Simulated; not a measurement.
# Mg started in the widest void in zincblende GaP, 65 atoms, charge +2, part 2 of 2

PAW.

### Step 5. HSE06 on the same atoms

The input, in.yaml:

```yaml
crystal:
  lattice:
    - [10.876976, 0.000000, 0.000000]
    - [0.000000, 10.876976, 0.000000]
    - [0.000000, 0.000000, 10.876976]
  atoms:
    - { symbol: Ga, position: [0.998577, 0.998487, 0.998732] }
    - { symbol: Ga, position: [0.001669, 0.001581, 0.500207] }
    - { symbol: Ga, position: [0.997314, 0.498297, 0.997539] }
    - { symbol: Ga, position: [0.999309, 0.500730, 0.500466] }
    - { symbol: Ga, position: [0.498389, 0.997225, 0.997538] }
    - { symbol: Ga, position: [0.500819, 0.999219, 0.500466] }
    - { symbol: Ga, position: [0.499730, 0.499642, 0.997856] }
    - { symbol: Ga, position: [0.510701, 0.510619, 0.524458] }
    - { symbol: Ga, position: [0.241245, 0.241157, 0.994947] }
    - { symbol: Ga, position: [0.252653, 0.252565, 0.497459] }
    - { symbol: Ga, position: [0.251618, 0.753974, 0.995968] }
    - { symbol: Ga, position: [0.241803, 0.755210, 0.508880] }
    - { symbol: Ga, position: [0.754064, 0.251527, 0.995967] }
    - { symbol: Ga, position: [0.755299, 0.241714, 0.508879] }
    - { symbol: Ga, position: [0.747862, 0.747772, 0.002972] }
    - { symbol: Ga, position: [0.754849, 0.754760, 0.498645] }
    - { symbol: Ga, position: [0.249332, 0.998653, 0.249427] }
    - { symbol: Ga, position: [0.249815, 0.001599, 0.748104] }
    - { symbol: Ga, position: [0.227082, 0.509851, 0.240793] }
    - { symbol: Ga, position: [0.249717, 0.500475, 0.751328] }
    - { symbol: Ga, position: [0.752846, 0.997461, 0.250971] }
    - { symbol: Ga, position: [0.750797, 0.998723, 0.751805] }
    - { symbol: Ga, position: [0.752883, 0.499978, 0.250648] }
    - { symbol: Ga, position: [0.753185, 0.499004, 0.753425] }
    - { symbol: Ga, position: [0.998742, 0.249242, 0.249425] }
    - { symbol: Ga, position: [0.001689, 0.249726, 0.748103] }
    - { symbol: Ga, position: [0.997552, 0.752754, 0.250973] }
    - { symbol: Ga, position: [0.998811, 0.750708, 0.751807] }
    - { symbol: Ga, position: [0.509941, 0.226992, 0.240792] }
    - { symbol: Ga, position: [0.500565, 0.249627, 0.751330] }
    - { symbol: Ga, position: [0.500067, 0.752795, 0.250647] }
    - { symbol: Ga, position: [0.499095, 0.753095, 0.753424] }
    - { symbol: P, position: [0.121722, 0.121630, 0.126237] }
    - { symbol: P, position: [0.127899, 0.127808, 0.621798] }
    - { symbol: P, position: [0.116886, 0.633985, 0.115343] }
    - { symbol: P, position: [0.122166, 0.623440, 0.628151] }
    - { symbol: P, position: [0.634076, 0.116797, 0.115343] }
    - { symbol: P, position: [0.623528, 0.122077, 0.628150] }
    - { symbol: P, position: [0.621728, 0.621638, 0.128508] }
    - { symbol: P, position: [0.635763, 0.635671, 0.634012] }
    - { symbol: P, position: [0.369170, 0.369080, 0.115192] }
    - { symbol: P, position: [0.376357, 0.376266, 0.626243] }
    - { symbol: P, position: [0.374817, 0.875113, 0.124875] }
    - { symbol: P, position: [0.375517, 0.875820, 0.625811] }
    - { symbol: P, position: [0.875200, 0.374727, 0.124876] }
    - { symbol: P, position: [0.875909, 0.375429, 0.625810] }
    - { symbol: P, position: [0.874052, 0.873959, 0.124152] }
    - { symbol: P, position: [0.877376, 0.877286, 0.625839] }
    - { symbol: P, position: [0.376003, 0.123325, 0.373497] }
    - { symbol: P, position: [0.374863, 0.124056, 0.874101] }
    - { symbol: P, position: [0.369859, 0.634711, 0.380443] }
    - { symbol: P, position: [0.375031, 0.625121, 0.874602] }
    - { symbol: P, position: [0.875557, 0.124129, 0.375140] }
    - { symbol: P, position: [0.877099, 0.124959, 0.872787] }
    - { symbol: P, position: [0.875687, 0.625451, 0.375259] }
    - { symbol: P, position: [0.874102, 0.626012, 0.876762] }
    - { symbol: P, position: [0.123413, 0.375913, 0.373496] }
    - { symbol: P, position: [0.124146, 0.374774, 0.874099] }
    - { symbol: P, position: [0.124217, 0.875468, 0.375143] }
    - { symbol: P, position: [0.125049, 0.877008, 0.872789] }
    - { symbol: P, position: [0.634801, 0.369769, 0.380444] }
    - { symbol: P, position: [0.625210, 0.374942, 0.874604] }
    - { symbol: P, position: [0.625541, 0.875599, 0.375257] }
    - { symbol: P, position: [0.626102, 0.874012, 0.876760] }
    - { symbol: Mg, position: [0.437684, 0.437591, 0.313046] }
  symmetry: { detect: false }
kpoints:
  mp_grid: { grid: [1, 1, 1], shift: [0.25, 0.25, 0.25] }
hamiltonian:
  xc: hse06
total_charge: 2
scf:
  occupations: { method: fermi_dirac, width: 0.01 }
output:
  forces: true
  eigenvalues: true
  populations: true
  charged_corrections: { epsilon: 11.1 }
  eigenstates: { kpoints: [[0.25, 0.25, 0.25]], e_range: [-6.0, 6.0], localisation: true }
```

The run is started by

```
$ dft run in.yaml --threads 8 --pin off --max-ram 118750MiB --runs-dir r --events-out ev --progress --plain --backend cuda --devices 0, --max-vram 170GiB
```

Only the run's report was kept, not its log:

| item | value |
| --- | --- |
| plane waves | 25269 |
| k points | 1 |
| bands | 357 |
| electrons | 584 |
| SCF iterations | 24 |
| outer exchange loops | 3 |
| free energy (eV) | -147237.1110 |
| E at zero smearing (eV) | -147237.1110 |
| Fermi energy (eV) | 7.918 |
| largest force (eV/Å) | 0.221 on atom 41 |
| monopole term (eV) | 0.677 |

It took 24 s on 1 × NVIDIA GB200 with 8 threads of Arm Neoverse-V2, shared host; peak host memory 4.2 GiB.

At the single k point (¼, ¼, ¼) the filled levels end at 6.607 eV and the empty ones begin at 9.227 eV, a spacing of 2.62 eV.

Frontier states and how far they spread:

| level (eV) | spin | filling | atoms sharing it | main element | its share | largest atom |
| --- | --- | --- | --- | --- | --- | --- |
| -0.49 | both | 2.00 | 46.2 | P | 0.71 | – |
| -0.01 | both | 2.00 | 51.6 | P | 0.74 | – |
| 0.00 | both | 2.00 | 51.5 | P | 0.74 | – |
| 2.62 | both | 0.00 | 42.7 | Ga | 0.47 | – |
| 2.66 | both | 0.00 | 42.7 | Ga | 0.50 | – |
| 2.84 | both | 0.00 | 62.0 | Ga | 0.54 | – |
| 2.93 | both | 0.00 | 52.0 | Ga | 0.51 | – |
| 3.11 | both | 0.00 | 41.5 | P | 0.47 | – |

### Step 6. Outcome

The summary covers parts 1 to 2.

```
                   level        time  top filled to lowest empty (eV)
      PBEsol, relaxation   4 s (GPU)                             1.73
                   HSE06  23 s (GPU)                             2.59
HSE06, at the band's top  24 s (GPU)                             2.62
```

```
                   quantity                             value
                 relaxation  4 recorded steps, 1.59 eV gained
              largest shift                      0.27 Å (Ga8)
barrier forwards, backwards                     0.83, 0.97 eV
                       jump                      Mg by 2.35 Å
            band iterations                                 4
    top less start by HSE06                           0.87 eV
```

The relaxation lowers the energy by 1.59 eV; the largest shift is 0.27 Å (Ga8). The PBEsol barrier is 0.83 eV forwards and 0.97 eV back, about 32 times kT at 300 K, without charge corrections. The cell's size and k points aren't converged for it. The top is a first-order saddle. On the same two geometries HSE06 gives 0.87 eV. At the same k points, PBEsol gives a spacing 0.86 eV smaller than the 2.59 eV of HSE06. In a defect cell this spacing can involve defect levels, so it need not be the gap.
